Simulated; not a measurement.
# HfO2 (fluorite type): the dielectric function from several functionals

How does HfO2 (fluorite type) absorb light if electrons and holes don't interact? Plan: HSE06 for the gap; optics with PBE on 6×6×6; optics with r2SCAN on 6×6×6; optics with PBE and scissors to the HSE06 gap on 6×6×6; optics with PBE with spin-orbit coupling on 6×6×6.

Computed with the unnamed code (plane waves, PAW; no local fields, no excitons, unless a step's input says otherwise).

1 further run of the same task is left out (it didn't finish). Runs told in other sessions of the task aren't counted.

### 1 The system as given

It takes space group Fm-3m (No. 225, cubic). Conventional cell: a = 5.058 Å, b = 5.058 Å, c = 5.058 Å, α = 90.00°, β = 90.00°, γ = 90.00°. Hf (site symmetry m-3m) has 8 O at 2.19 Å in its first shell of neighbours. O (site symmetry -43m) has 4 Hf at 2.19 Å in its first shell of neighbours.

As a file:

```
CELL_PARAMETERS angstrom
0.00000 2.52918 2.52918
2.52918 0.00000 2.52918
2.52918 2.52918 0.00000
ATOMIC_POSITIONS crystal
Hf 0.00000 0.00000 0.00000
O 0.25000 0.25000 0.25000
O 0.75000 0.75000 0.75000
```

The cell was relaxed beforehand with r2SCAN; those runs aren't shown. Spin-orbit coupling, which matters for Hf, is in the runs so named alone.

### 2 The gap to aim at

input.yaml

```yaml
crystal:
  lattice:
    - [0.0, 2.5291823194, 2.5291823194]
    - [2.5291823194, 0.0, 2.5291823194]
    - [2.5291823194, 2.5291823194, 0.0]
  atoms:
    - { symbol: Hf, position: [0.0, 0.0, 0.0] }
    - { symbol: O, position: [0.25, 0.25, 0.25] }
    - { symbol: O, position: [0.75, 0.75, 0.75] }
kpoints:
  mp_grid: { grid: [6, 6, 6] }
  band_path:
    path:
      - [0.0, 0.0, 0.0]
      - [0.5, 0.0, 0.5]
      - [0.625, 0.25, 0.625]
      - [0.375, 0.375, 0.75]
      - [0.5, 0.5, 0.5]
      - [0.5, 0.25, 0.75]
      - [0.0, 0.5, 0.5]
    npoints: 1
hamiltonian:
  xc: hse06
scf:
  occupations: { method: fixed }
  n_extra_bands: 4
output:
  forces: true
  stress: true
  eigenvalues: true
```

Started as:

```bash
dft run input.yaml --threads 4 --pin off --max-ram 3686MiB --backend cpu --events-out ev --progress --plain --runs-dir out
```

Standard output:

```text
Warning: output.stress: scf.convergence.dr2_threshold = 1e-7 eV (the SCF's general default) is looser than the 3e-10 eV advised for a printed stress (1e-10 eV for each atom of the cell: 3). What an SCF threshold leaves in a stress goes as its square root, and in the free energy as the threshold itself, and one threshold admits the most on a small cell: of the crystals measured, under no hybrid functional and no lock of the moments, on runs that ended without the residual-converged pass, on stresses that held no estimate of that error, the worst erred by over 100 MPa in a component at 1e-7 eV an atom and by under 5 at 1e-10. Set scf.convergence.dr2_threshold to 3e-10 eV or tighter. The threshold is an SCF's pass mark: one that does not reach it within its budget of iterations ends unconverged, or closes short of it on a stop that the run arms, and scf.convergence.dr2_threshold's page says what that costs each kind of run
Warning: output.stress: scf.exx.energy_threshold = 1e-6 eV is looser than the 3e-8 eV advised for a stress under a hybrid functional (1e-8 eV for each atom of the cell: 3). Every SCF of the exchange loop can meet its threshold on dr2 while the loop round them stops early: no threshold on dr2 bounds what that leaves in the stress. Set scf.exx.energy_threshold to 3e-8 eV or tighter. The threshold is the loop's pass mark: a loop that does not reach it within its budget of cycles ends unconverged, and scf.exx.energy_threshold's page has the law
Warning: RAYON_NUM_THREADS=4 ignored (pool sized by the plan → 4); use --threads N
scf.n_extra_bands = 4 over 19 filled bands (N_el = 38.0): the run solves 23 bands
Engine: dft, aarch64-unknown-linux-gnu
Pseudopotentials: kind: paw
Pseudopotential: Hf, paw, valence charge 26, recommended cutoff 420 eV (normal), Hf.paw
Pseudopotential: O, paw, valence charge 6, recommended cutoff 420 eV (normal), O.paw
Functional definition: HSE06
  parameter a = 0.25
  parameter omega = 0.11/bohr
  exchange = pbe_x - a*pbe_x_sr(omega) + a*exact_x_sr(omega)
  correlation = pbe_c
davidson cushion auto → on  (no smearing: the cushion is to keep the highest requested band from converging to the state above it; pin scf.eigensolver.cushion to override)
Crystal: 3 atoms, lattice volume = 32.357 Å³
Basis set: ecut = 420 eV, 609 PW (Γ), exchange–correlation on 48×48×48 points (8 copies of the dense FFT grid, shifted against one another)
Bands: 23, of which v1, the nominal top of the filled ones, is band 19 counted from 1 (18 counted from 0)
Symmetry: 48 space group operations
Space group: Fm-3m (ITA 225), of the structure as read, at distance tolerance 3.2e-5 Å
k-points: 16 of 216
Non-local potential: Hf, projectors of the file, l = 0: 3, l = 1: 2, l = 2: 2, l = 3: 3
Non-local potential: O, projectors of the file, l = 0: 2, l = 1: 2, l = 2: 1
PAW form: soft (Blöchl's): semilocal exchange-correlation on the pseudo side does not see the compensation charge
PAW frozen core: Hf, regenerated for the run's functional, and the local potential with it (the file was generated under x = pbe(κ = 0.804, μ = 0.2195149727645171), c = pbe(β = 0.06672455060314922))
PAW frozen core: O, regenerated for the run's functional, and the local potential with it (the file was generated under x = pbe(κ = 0.804, μ = 0.2195149727645171), c = pbe(β = 0.06672455060314922))
PAW one-centre angular grid: Hf, 590 points (default); XC on 64 Gauss nodes
PAW one-centre angular grid: O, 110 points (default); XC on 96 Gauss nodes
Initial density: superposition of atomic densities (neutral atoms: chi_scale 0, normalization atom), corrected by the library's trained network
Initial wavefunctions: pseudopotential atomic-orbital guess
Functional: x = pbe(κ = 0.804, μ = 0.2195149727645171), c = pbe(β = 0.06672455060314922), warm-up for x = pbe(κ = 0.804, μ = 0.2195149727645171) + 0.25 (exact − pbe) at short range (hse, ω = 0.20786987370883472 Å⁻¹), c = pbe(β = 0.06672455060314922); HSE06 as pw.x's `hse` composes it (authors' and Libxc's form: `xc: wpbeh`)
SCF iter   1: F=—  HF=-16861.399222 eV  |F-HF|=—  |Δ(HF+E_count)|=         —  Δρ=2.20e-3  dr2=8.49e-4  ethr=1.77e-3  ⟨swp⟩=2.0  Hψ=2281  notcnv=0
preconditioner: auto → none  [insulator: Δε(μ)=3.814 eV  Ē_g=18.342 eV  n_scr=14 (ndim 8)  ℏωp=39.2 eV  f_vac=0.062]
SCF iter   2: F=-16861.399937 eV  HF=-16861.399804 eV  |F-HF|=1.33e-4  |Δ(HF+E_count)|=   5.82e-4  Δρ=1.25e-3  dr2=2.44e-4  ethr=2.23e-6  ⟨swp⟩=4.0  Hψ=1191  notcnv=0
SCF 1 stopped early in 2 iterations: F = -16861.399937 eV  dr2 = 2.44e-4
Initial density: handed on by an earlier stage of this run
Initial wavefunctions: those handed on with the density
Functional: x = pbe(κ = 0.804, μ = 0.2195149727645171) + 0.25 (exact − pbe) at short range (hse, ω = 0.20786987370883472 Å⁻¹), c = pbe(β = 0.06672455060314922); HSE06 as pw.x's `hse` composes it (authors' and Libxc's form: `xc: wpbeh`)
Exchange kernel: α = 0.2500, screened, ω = 0.2079 Å⁻¹, Wigner–Seitz truncation, v(0) = 1045.6208 eV·Å³, q-mesh 6×6×6, nearest image of the exchange supercell L = 21.46 Å, pair-density grid 15×15×15, without the augmentation charges, whose exchange is taken in its separable form by FFT convolution over the k-point mesh (sized by the pseudopotential files, 20×20×20 at the most), smooth part of the exact exchange by density-matrix convolution
Frozen-core exchange: fock
SCF iter   1: F=—  HF=-16861.666020 eV  |F-HF|=—  |Δ(HF+E_count)|=         —  Δρ=1.09e-2  dr2=4.07e-2  ethr=6.42e-6  ⟨swp⟩=6.4  Hψ=1721  notcnv=0
preconditioner: auto → none  [insulator: Δε(μ)=5.535 eV  Ē_g=21.820 eV  n_scr=14 (ndim 8)  ℏωp=39.2 eV  f_vac=0.062]
SCF iter   2: F=—  HF=-16861.614921 eV  |F-HF|=—  |Δ(HF+E_count)|=   5.11e-2  Δρ=7.37e-3  dr2=1.11e-2  ethr=6.42e-6  ⟨swp⟩=4.0  Hψ=1427  notcnv=0
SCF iter   3: F=—  HF=-16861.611920 eV  |F-HF|=—  |Δ(HF+E_count)|=   3.00e-3  Δρ=2.08e-3  dr2=2.48e-3  ethr=6.42e-6  ⟨swp⟩=3.2  Hψ=1188  notcnv=0
SCF iter   4: F=—  HF=-16861.629767 eV  |F-HF|=—  |Δ(HF+E_count)|=   1.78e-2  Δρ=1.64e-3  dr2=1.02e-3  ethr=1.92e-6  ⟨swp⟩=4.0  Hψ=1328  notcnv=0
SCF iter   5: F=—  HF=-16861.629230 eV  |F-HF|=—  |Δ(HF+E_count)|=   5.37e-4  Δρ=6.89e-4  dr2=1.31e-4  ethr=1.92e-6  ⟨swp⟩=3.1  Hψ=1092  notcnv=0
iter 6 solved again at ethr=8.00e-9 eV; its pass at ethr=2.51e-7 eV (dr2=3.04e-6 eV) is discarded
SCF iter   6: F=—  HF=-16861.629198 eV  |F-HF|=—  |Δ(HF+E_count)|=   3.17e-5  Δρ=1.38e-4  dr2=2.66e-5  ethr=8.00e-9  ⟨swp⟩=3.0  Hψ=1902  notcnv=0
SCF iter   7: F=-16861.629420 eV  HF=-16861.629430 eV  |F-HF|=1.02e-5  |Δ(HF+E_count)|=   2.33e-4  Δρ=2.20e-4  dr2=1.89e-5  ethr=7.41e-9  ⟨swp⟩=4.4  Hψ=1448  notcnv=0
SCF 2 stopped early in 7 iterations: F = -16861.629420 eV  dr2 = 1.89e-5
hybrid outer 1: dexx = +1.988e-2 eV, tail = 1.12e-3 eV
Exchange kernel: α = 0.2500, screened, ω = 0.2079 Å⁻¹, Wigner–Seitz truncation, v(0) = 1045.6208 eV·Å³, q-mesh 6×6×6, nearest image of the exchange supercell L = 21.46 Å, pair-density grid 15×15×15, without the augmentation charges, whose exchange is taken in its separable form by FFT convolution over the k-point mesh (sized by the pseudopotential files, 20×20×20 at the most), smooth part of the exact exchange by density-matrix convolution
Frozen-core exchange: fock
SCF iter   1: F=—  HF=-16861.628873 eV  |F-HF|=—  |Δ(HF+E_count)|=         —  Δρ=1.04e-4  dr2=1.32e-6  ethr=1.47e-5  ⟨swp⟩=2.0  Hψ=816  notcnv=0
preconditioner: auto → none  [insulator: Δε(μ)=5.409 eV  Ē_g=21.582 eV  n_scr=14 (ndim 8)  ℏωp=39.2 eV  f_vac=0.064]
SCF iter   2: F=—  HF=-16861.628879 eV  |F-HF|=—  |Δ(HF+E_count)|=   6.37e-6  Δρ=6.17e-5  dr2=7.53e-7  ethr=1.87e-9  ⟨swp⟩=4.8  Hψ=1476  notcnv=0
SCF iter   3: F=—  HF=-16861.628879 eV  |F-HF|=—  |Δ(HF+E_count)|=   1.62e-7  Δρ=2.19e-5  dr2=4.12e-8  ethr=1.76e-9  ⟨swp⟩=3.0  Hψ=950  notcnv=0
SCF iter   4: F=-16861.628879 eV  HF=-16861.628879 eV  |F-HF|=3.38e-9  |Δ(HF+E_count)|=   1.80e-7  Δρ=2.83e-6  dr2=2.57e-9  ethr=5.69e-11  ⟨swp⟩=4.1  Hψ=1306  notcnv=0
SCF 3 converged in 4 iterations: F = -16861.628879 eV  dr2 = 2.57e-9
  Residual-converged pass: ⟨swp⟩=2.7  Hψ=771  notcnv=0  max |occ|·‖R‖ = 2.4e-6 eV (tolerance 2.4e-6 eV)  dr2=2.57e-9  dr2_onsite=2.55e-9  max |Δocc| = 0.0e0
hybrid outer 2: dexx = +3.309e-6 eV, tail = 1.59e-7 eV, Δε = 1.02e-2 eV (about 3.83e-4 eV left of the loop's levels)
Exchange kernel: α = 0.2500, screened, ω = 0.2079 Å⁻¹, Wigner–Seitz truncation, v(0) = 1045.6208 eV·Å³, q-mesh 6×6×6, nearest image of the exchange supercell L = 21.46 Å, pair-density grid 15×15×15, without the augmentation charges, whose exchange is taken in its separable form by FFT convolution over the k-point mesh (sized by the pseudopotential files, 20×20×20 at the most), smooth part of the exact exchange by density-matrix convolution
Frozen-core exchange: fock
SCF iter   1: F=—  HF=-16861.628879 eV  |F-HF|=—  |Δ(HF+E_count)|=         —  Δρ=4.62e-6  dr2=1.45e-9  ethr=2.09e-9  ⟨swp⟩=3.1  Hψ=852  notcnv=0
SCF iter   2: F=-16861.628879 eV  HF=-16861.628879 eV  |F-HF|=1.46e-11  |Δ(HF+E_count)|=   1.72e-9  Δρ=1.20e-6  dr2=3.82e-10  ethr=3.16e-12  ⟨swp⟩=4.0  Hψ=1348  notcnv=0
SCF 4 converged in 2 iterations: F = -16861.628879 eV  dr2 = 3.82e-10
  Residual-converged pass: ⟨swp⟩=2.0  Hψ=546  notcnv=0  max |occ|·‖R‖ = 2.3e-6 eV (tolerance 2.4e-6 eV)  dr2=3.83e-10  dr2_onsite=1.30e-10  max |Δocc| = 0.0e0
hybrid outer 3: dexx = +2.217e-9 eV, tail = 1.29e-9 eV, Δε = 1.77e-4 eV (about 2.75e-5 eV left of the loop's levels), ΔF = 8.67e-19 eV/Å (tail 8.48e-19)
the search or the solves at the SCF's close seem to have found levels that the self-consistency loop had missed (the run counts 1). By its estimate they hold under 1e-12 electrons; where the run keeps them, the occupations were computed again with them
NSCF: frozen V_eff on 7 k-points
hybrid SCF converged: 3 outer / 13 inner (+2 warm-up), last move |dexx| = 2.22e-9 eV, tail = 1.29e-9 eV
Stability not checked: this state was not tested for a lower state beside it, because the functional holds exact exchange (a hybrid, or Hartree-Fock), whose exchange loop this test does not read (fock_operator; see scf.lower_state_search)
Free energy (F): -16861.628879 eV
Frozen-core exchange: fock
Harris-Foulkes:  -16861.628879 eV  (|F-HF|=1.46e-11)
Internal energy: -16861.628879 eV  (E = F + TS)
E sigma→0 (E₀):  -16861.628879 eV
Fermi energy:    15.155149 eV
--- Per-component energies (eV) ---
  E_band       = -40.059823
  E_kinetic    = 770.620366
  E_local      = -5704.607573  (includes V_loc(G=0)·N_el)
  E_nonlocal   = -1164.625511
  E_hartree    = 2618.137010
  E_xc         = -354.862518
  E_vxc        = -359.633088  (∫ρ·V_xc dr)
  E_exx        = -154.697563  (= α·E_x^exact, valence–valence)
  E_paw        = -7167.418435  (= ΣΔE_a)
  E_vpaw       = 1491.302394  (= ΣTr[D̂ρ^β])
  E_aug_tail   = 0.004966  (compensation charges beyond the density's cutoff)
  E_ewald      = -5705.278322
  E_core_change = 1.098702  (= ΣΔE_core)
  E_smearing   = -0.000000  (= −TS)
  E_closure    = 0.000000  (closes the sum)
  Σ components = -16861.628879   (vs F -16861.628879, Δ=3.64e-12)
--- Forces (eV/Å), atoms counted from 1 ---
  atom   1  Hf     0.00000000    -0.00000000     0.00000000
  atom   2  O      0.00000000     0.00000000    -0.00000000
  atom   3  O     -0.00000000     0.00000000    -0.00000000
  max |Σ_I F_I| component: 1.16e-18 eV/Å
--- Stress (GPa, compression-positive) ---
       -0.358802      -0.000000       0.000000
       -0.000000      -0.358802      -0.000000
        0.000000      -0.000000      -0.358802
  P = ⅓ Tr σ = -0.3588 GPa (-3.588 kbar)
--- Band table (eV; the first three rows and the last of 16) ---
  k-point 0: bands = ["-48.5283", "-15.6517", "-15.6517", "-15.6517", "-5.3619", "-2.3806", "1.5823", "1.5823", "1.5823", "1.6422", "1.6422", "1.6422", "1.8932", "9.3082", "9.3082", "9.3082", "14.4783", "14.4783", "14.4783", "20.7274", "20.7274", "22.5929", "27.7355"]
  k-point 1: bands = ["-48.5240", "-15.8039", "-15.6683", "-15.6683", "-4.9673", "-2.6149", "1.5870", "1.5870", "1.5901", "1.6344", "1.6344", "1.6424", "1.8048", "9.5958", "9.5958", "10.0958", "13.6964", "14.0139", "14.0139", "21.1924", "21.1924", "23.5485", "26.5191"]
  k-point 2: bands = ["-48.5152", "-16.0865", "-15.7013", "-15.7013", "-4.2681", "-2.9182", "1.5930", "1.5930", "1.6072", "1.6240", "1.6240", "1.6428", "1.6953", "10.1839", "10.1839", "11.5529", "12.4078", "13.3466", "13.3466", "21.5955", "21.5955", "23.7032", "26.6341"]
  k-point 15: bands = ["-48.5050", "-16.1467", "-15.9278", "-15.8153", "-3.3924", "-3.1277", "1.5887", "1.6057", "1.6120", "1.6140", "1.6165", "1.6265", "1.6549", "8.7967", "10.3880", "11.8272", "12.8806", "13.5854", "14.9876", "21.2867", "22.3703", "23.7871", "24.4799"]
```

It took 31 s on 4 threads of Arm Neoverse V1, shared host; peak memory 1.1 GiB.

HSE06 puts the least direct gap over the mesh and the named points at 5.409 eV, and the least gap at 5.409 eV.

(Part 1 of 3 ends here.)
